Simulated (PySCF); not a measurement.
# C2H6InN (SMILES [H]/N=[C](\C)[InH2]): MP2/ANO-RCC-VDZP (sfX2C)

What is the vertical ionisation energy of C2H6InN at MP2/ANO-RCC-VDZP (sfX2C)? 

The results are computed with PySCF 2.14.0.

## Step 1: The structure to begin with

C2H6InN: 10 atoms, total charge 0, spin state singlet. As SMILES, `[H]/N=[C](\C)[InH2]`. The shape comes from GFN2-xTB, which is rough for such elements, and wasn't checked as a minimum.

Bond lengths: C1–C2 1.493 Å, C2–N3 1.254 Å, C2–In4 2.237 Å, C1–H5 1.093 Å, C1–H6 1.093 Å, C1–H7 1.093 Å, N3–H8 1.026 Å, In4–H9 1.737 Å, In4–H10 1.771 Å. Some angles: C1–C2–N3 128.0°, C1–C2–In4 122.5°, N3–C2–In4 109.5°, C2–C1–H5 108.7°, C2–C1–H6 109.3°, C2–C1–H7 112.3°, C2–N3–H8 116.9°, C2–In4–H9 117.7°, C2–In4–H10 124.7°, H5–C1–H6 107.4°.

## Step 2: The energy at MP2/ANO-RCC-VDZP (sfX2C)

Input file mol.xyz:

```xyz
10

C      1.102860    -0.846870    -0.315490
C     -0.192090    -0.339360     0.225950
N     -1.039550    -0.961980     0.909080
In    -0.899600     1.755990    -0.112760
H      1.920160    -0.301820     0.162630
H      1.152780    -0.636850    -1.386790
H      1.232690    -1.918250    -0.144100
H     -0.829770    -1.942690     1.127830
H     -2.379060     2.241970     0.656200
H     -0.068430     2.949850    -1.122540
```

Input file run.py:

```python
from pyscf import gto, mp

molecule = gto.M(
    atom='mol.xyz',
    max_memory=1860,
    verbose=3,
    basis='ano-rcc-vdzp',
)

myscf = molecule.RHF()
myscf = myscf.sfx2c1e()
myscf.conv_tol = 1e-10
myscf.kernel()
if not myscf.converged:
    myscf = myscf.newton().run(myscf.mo_coeff, myscf.mo_occ)

pt = mp.MP2(myscf, frozen=21).run()
energy = pt.e_tot
print(f'total energy: {energy:.8f} hartree')
```

On the command line:

```sh
$ OMP_NUM_THREADS=1 python run.py
```

Standard output:

```text
converged SCF energy = -6011.91276999572
E(RMP2) = -6012.7780846928  E_corr = -0.865314697085727
E(SCS-RMP2) = -6012.72602506891  E_corr = -0.813255073191755
total energy: -6012.77808469 hartree
```

Wall time 53 s (1 thread of Arm Neoverse V1, shared host); peak memory 0.39 GiB.

## Step 3: The doublet cation

Input file job.py:

```python
from pyscf import gto, mp

mol = gto.M(
    atom='''
C        1.102860      -0.846870      -0.315490
C       -0.192090      -0.339360       0.225950
N       -1.039550      -0.961980       0.909080
In      -0.899600       1.755990      -0.112760
H        1.920160      -0.301820       0.162630
H        1.152780      -0.636850      -1.386790
H        1.232690      -1.918250      -0.144100
H       -0.829770      -1.942690       1.127830
H       -2.379060       2.241970       0.656200
H       -0.068430       2.949850      -1.122540
''',
    charge=1,
    basis='ano-rcc-vdzp',
    spin=1,
    max_memory=1860,
    verbose=3,
)

myscf = mol.UHF()
myscf = myscf.sfx2c1e()
myscf.conv_tol = 1e-10
myscf.kernel()
if not myscf.converged:
    myscf = myscf.newton().run(myscf.mo_coeff, myscf.mo_occ)

pt = mp.MP2(myscf, frozen=21).run()
e_tot = pt.e_tot
print('Final energy', e_tot)
```

On the command line:

```sh
$ OMP_NUM_THREADS=1 python job.py
```

Standard output:

```text
SCF not converged.
SCF energy = -6011.62039454193 after 50 cycles  <S^2> = 0.83917163  2S+1 = 2.0872677
converged SCF energy = -6011.62954993827  <S^2> = 0.81591638  2S+1 = 2.0648645
E(UMP2) = -6012.46001322207  E_corr = -0.830463283802663
E(SCS-UMP2) = -6012.40708930131  E_corr = -0.777539363041292
Final energy -6012.460013222069
```

Wall time 81 s (1 thread of Arm Neoverse V1, shared host); peak memory 0.41 GiB.

## Step 4: What came out

At MP2/ANO-RCC-VDZP (sfX2C), 21 core orbitals frozen:

```
                                                                  quantity           value
                                             singlet C2H6InN: total energy  -6012.77808 Eh
                     singlet C2H6InN: dipole moment (Hartree–Fock density)          2.37 D
                      singlet C2H6InN: HOMO energy (Hartree–Fock orbitals)        -9.25 eV
                      singlet C2H6InN: LUMO energy (Hartree–Fock orbitals)         0.82 eV
                    singlet C2H6InN: HOMO–LUMO gap (Hartree–Fock orbitals)        10.06 eV
             singlet C2H6InN: correlation energy (21 core orbitals frozen)      -865.3 mEh
                                              doublet cation: total energy  -6012.46001 Eh
doublet cation: HOMO energy (Hartree–Fock orbitals) (highest over α and β)       -15.28 eV
 doublet cation: LUMO energy (Hartree–Fock orbitals) (lowest over α and β)        -5.81 eV
              doublet cation: correlation energy (21 core orbitals frozen)      -830.5 mEh
                         doublet cation: ⟨S²⟩ of the reference determinant           0.816
                        vertical ionisation energy (to the doublet cation)        8.655 eV
```

**Reading.** Removing an electron at fixed nuclei costs 8.66 eV (200 kcal/mol).
